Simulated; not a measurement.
# Hf2Ge: what a guessed cell relaxes into, part 3 of 3

Aim: relax a trial structure of Hf2Ge and see where it ends.

DFT PBE, scalar-relativistic, plane waves, PAW. The steps go on from the part before.

### 4 Coarse relaxation, continued

The end of the coarse run is made exact in the group found at a tolerance of 0.06 Å and reduced to its primitive cell.

input.yaml

```yaml
crystal:
  lattice:
    - [4.8458489141, 0.0, 0.0]
    - [-2.4229244571, 4.1966282625, 0.0]
    - [0.0, 0.0, 2.9269341853]
  atoms:
    - { symbol: Hf, position: [0.3333333333, 0.6666666667, 0.5] }
    - { symbol: Hf, position: [0.6666666667, 0.3333333333, 0.5] }
    - { symbol: Ge, position: [0.0, 0.0, 0.0] }
basis:
  ecutwfc: 420
kpoints:
  mp_grid: { grid: [6, 6, 6] }
hamiltonian:
  xc: pbe
scf:
  occupations: { method: gaussian, width: 0.1 }
  lower_state_search: "off"
output:
  forces: true
  stress: true
  eigenvalues: true
relax:
  adjacent_minimum: "off"
  f_tol: 0.04
  max_steps: 70
  cell: { stress_tol: 0.4 }
```

Run with:

```bash
$ dft run input.yaml --threads 1 --pin off --max-ram 2560MiB --backend cpu --events-out ev --progress --plain --runs-dir out
```

Log, cut to the lines that bear on the results:

```text
[...]
relax step   4: F+E_penalty+E_count = -35736.97641578 eV  Δ(F+E_penalty+E_count) = -6.424e-5 eV  max|allowed force component| = 9.869e-17 eV/Å  Δτ_max = 0.0000 Å  P = -0.196 GPa  Ω = 59.793 Å³  stress off target by 3.64e-1 GPa  SCF on the basis re-selected at this cell (its energy is not [...]
SCF converged after 5 iterations
Free energy (F): -35736.976416 eV
[...]
E sigma→0 (E₀):  -35736.972522 eV
[...]
  cell:  # Å, volume = 59.7935 Å³
    - [4.882583668534599, 2.9086451966341714e-11, 0.0]
    - [-2.441291834292489, 4.228441493039438, 0.0]
    - [0.0, 0.0, 2.896168007633956]
  atoms:
    - { symbol: Hf, position: [0.3333333333333333, 0.6666666666666666, 0.49999999999999994] }
    - { symbol: Hf, position: [0.6666666666666666, 0.3333333333333333, 0.49999999999999994] }
    - { symbol: Ge, position: [4.466000754923994e-35, -2.549573165179042e-35, 0.0] }
```

Run time: 32 s. Hardware: 1 thread of AMD EPYC (Zen 3), shared host; peak memory 0.41 GiB.

### 5 Relaxation on the finer mesh

The end of the coarse run is made exact in the group found at a tolerance of 0.06 Å and reduced to its primitive cell.

input.yaml

```yaml
crystal:
  lattice:
    - [4.8825836685, 0.0, 0.0]
    - [-2.4412918343, 4.2284414931, 0.0]
    - [0.0, 0.0, 2.8961680076]
  atoms:
    - { symbol: Hf, position: [0.3333333333, 0.6666666667, 0.5] }
    - { symbol: Hf, position: [0.6666666667, 0.3333333333, 0.5] }
    - { symbol: Ge, position: [0.0, 0.0, 0.0] }
basis:
  ecutwfc: 420
kpoints:
  mp_grid: { grid: [12, 12, 16] }
hamiltonian:
  xc: pbe
scf:
  occupations: { method: gaussian, width: 0.1 }
output:
  forces: true
  stress: true
  eigenvalues: true
  write_density: true
  write_potential: true
  elf: true
  volumetric_format: npy
relax:
  adjacent_minimum: "off"
  f_tol: 0.01
  max_steps: 80
  cell: { stress_tol: 0.05 }
```

Run with:

```bash
$ dft run input.yaml --threads 1 --pin off --max-ram 2560MiB --backend cpu --events-out ev --progress --plain --runs-dir out
```

Log, cut to the lines that bear on the results:

```text
Warning: RAYON_NUM_THREADS=1 ignored (pool sized by the plan → 1); use --threads N
[...]
[... 4 set-up lines as earlier in the session ...]
[...]
Crystal: 3 atoms, lattice volume = 59.793 Å³
[...]
  cell:  # Å, volume = 59.9913 Å³
    - [4.887629668895324, 2.889723962917985e-11, 4.007938099616412e-35]
    - [-2.443814834472688, 4.232811457539427, 1.1879935794096284e-34]
    - [2.3773606123860717e-35, 9.509442449544287e-35, 2.899751266921437]
  atoms:
    - { symbol: Hf, position: [0.3333333333333333, 0.6666666666666665, 0.5] }
    - { symbol: Hf, position: [0.6666666666666666, 0.3333333333333332, 0.5] }
    - { symbol: Ge, position: [-3.22892301965346e-36, -1.0121564476860193e-35, 1.1545008324441392e-37] }
```

It took 3.4 min on 1 thread of AMD EPYC (Zen 3), shared host; peak memory 0.62 GiB.

Relaxation path:

```
step  energy from step 1 (eV/cell)  largest force component (eV/Å)  pressure (GPa)  volume (Å³)
   1                        0.0000                          0.0000            0.31        59.79
   2                        0.0001                          0.0000           -0.32        60.19
   3                       -0.0001                          0.0000            0.00        59.99
   4                       -0.0002                          0.0000            0.00        59.99
```

Step 1 is the start. Step 4 repeats the geometry before it on a plane-wave basis chosen anew for that cell, so its energy need not be comparable with the rows above. Step 2 was tried and not accepted.

|  | before | after | change |
| --- | --- | --- | --- |
| a (Å) | 4.883 | 4.888 | +0.1 % |
| b (Å) | 4.883 | 4.888 | +0.1 % |
| c (Å) | 2.896 | 2.900 | +0.1 % |
| volume (Å³/atom) | 19.93 | 20.00 | +0.3 % |
| shortest distance (Å) | 2.819 | 2.822 | +0.1 % |
| space group (0.01 Å) | P6/mmm | P6/mmm | same |

The run keeps the 24 symmetry operations of the start, so it could not have lowered the symmetry.

Density in a lattice plane of the grid's cell (edges 4.89 and 4.89 Å, at 0.500 of the third edge), which holds Hf.

Ten even steps from '0' (0.16 e/Å³) to '9' (31.07 e/Å³):
```
000000000000000000000000
000000000000000000000000
000000000000000000000000
000000001221100000000000
000000135653100000000000
000001369863100000000000
000002599741000000000000
000013576420000000000000
000012332100000000000000
000001110000000001110000
000000000000000123321000
000000000000002467531000
000000000000014799520000
000000000000136896310000
000000000000135653100000
000000000000112210000000
000000000000000000000000
000000000000000000000000
000000000000000000000000
000000000000000000000000
```
Columns run along the first of these edges and rows up along the second, over one cell in 24 and 20 even steps from the bottom left corner. Atoms in the plane (fractional): Hf at (0.33, 0.67), Hf at (0.67, 0.33).

ELF in the same plane.

Values, 12 rows by 12 columns:
```
0.36 0.35 0.31 0.23 0.21 0.25 0.25 0.20 0.23 0.31 0.35 0.36
0.35 0.31 0.18 0.24 0.55 0.67 0.55 0.23 0.18 0.31 0.35 0.35
0.34 0.23 0.24 0.70 0.84 0.84 0.70 0.24 0.23 0.34 0.31 0.31
0.35 0.21 0.55 0.84 0.80 0.83 0.55 0.23 0.32 0.23 0.18 0.23
0.32 0.25 0.67 0.84 0.83 0.66 0.29 0.29 0.23 0.24 0.23 0.20
0.29 0.25 0.55 0.70 0.55 0.29 0.27 0.29 0.55 0.70 0.55 0.25
0.32 0.20 0.23 0.24 0.23 0.29 0.29 0.66 0.83 0.84 0.67 0.25
0.35 0.23 0.18 0.23 0.32 0.23 0.55 0.83 0.80 0.84 0.55 0.21
0.34 0.31 0.31 0.34 0.23 0.24 0.70 0.84 0.84 0.70 0.24 0.23
0.35 0.35 0.35 0.31 0.18 0.23 0.55 0.67 0.55 0.24 0.18 0.31
0.36 0.36 0.35 0.31 0.23 0.20 0.25 0.25 0.21 0.23 0.31 0.35
0.36 0.36 0.35 0.34 0.35 0.32 0.29 0.32 0.35 0.34 0.35 0.36
```
Columns run along the first of these edges and rows up along the second, over one cell in 12 and 12 even steps from the bottom left corner. Atoms in the plane (fractional): Hf at (0.33, 0.67), Hf at (0.67, 0.33).

Both are smooth fields of the valence electrons: close to the nuclei they are not physical.

Maxima of ELF outside the ion cores: 0.60 between the atoms, 2.0 Å from Hf; 0.54 beside Ge, off the lines to its neighbours, 1.3 Å from Ge.

### 6 Results

What follows sums up all 3 parts. Changes of volume or cell count from the first structure of part 1.

| quantity | value |
| --- | --- |
| symmetry at the end (tolerance 0.05 Å) | space group P6/mmm (No. 191) |
| conventional cell | a = 4.888 Å, b = 4.888 Å, c = 2.900 Å, α = 90.00°, β = 90.00°, γ = 120.00° |
| volume | 20.00 Å³/atom |
| energy over the elements | +0.25 eV/atom |
| gap on the mesh | none (metal) |

What this shows: The space group P6/mmm (No. 191) is kept, and the volume per atom grows by 26.5 % from the first guess. The formation energy is positive, so the separate elements lie lower. No finished test with a distortion of lower symmetry is shown, so the end may be a saddle point. The runs treat Hf without spin-orbit coupling.
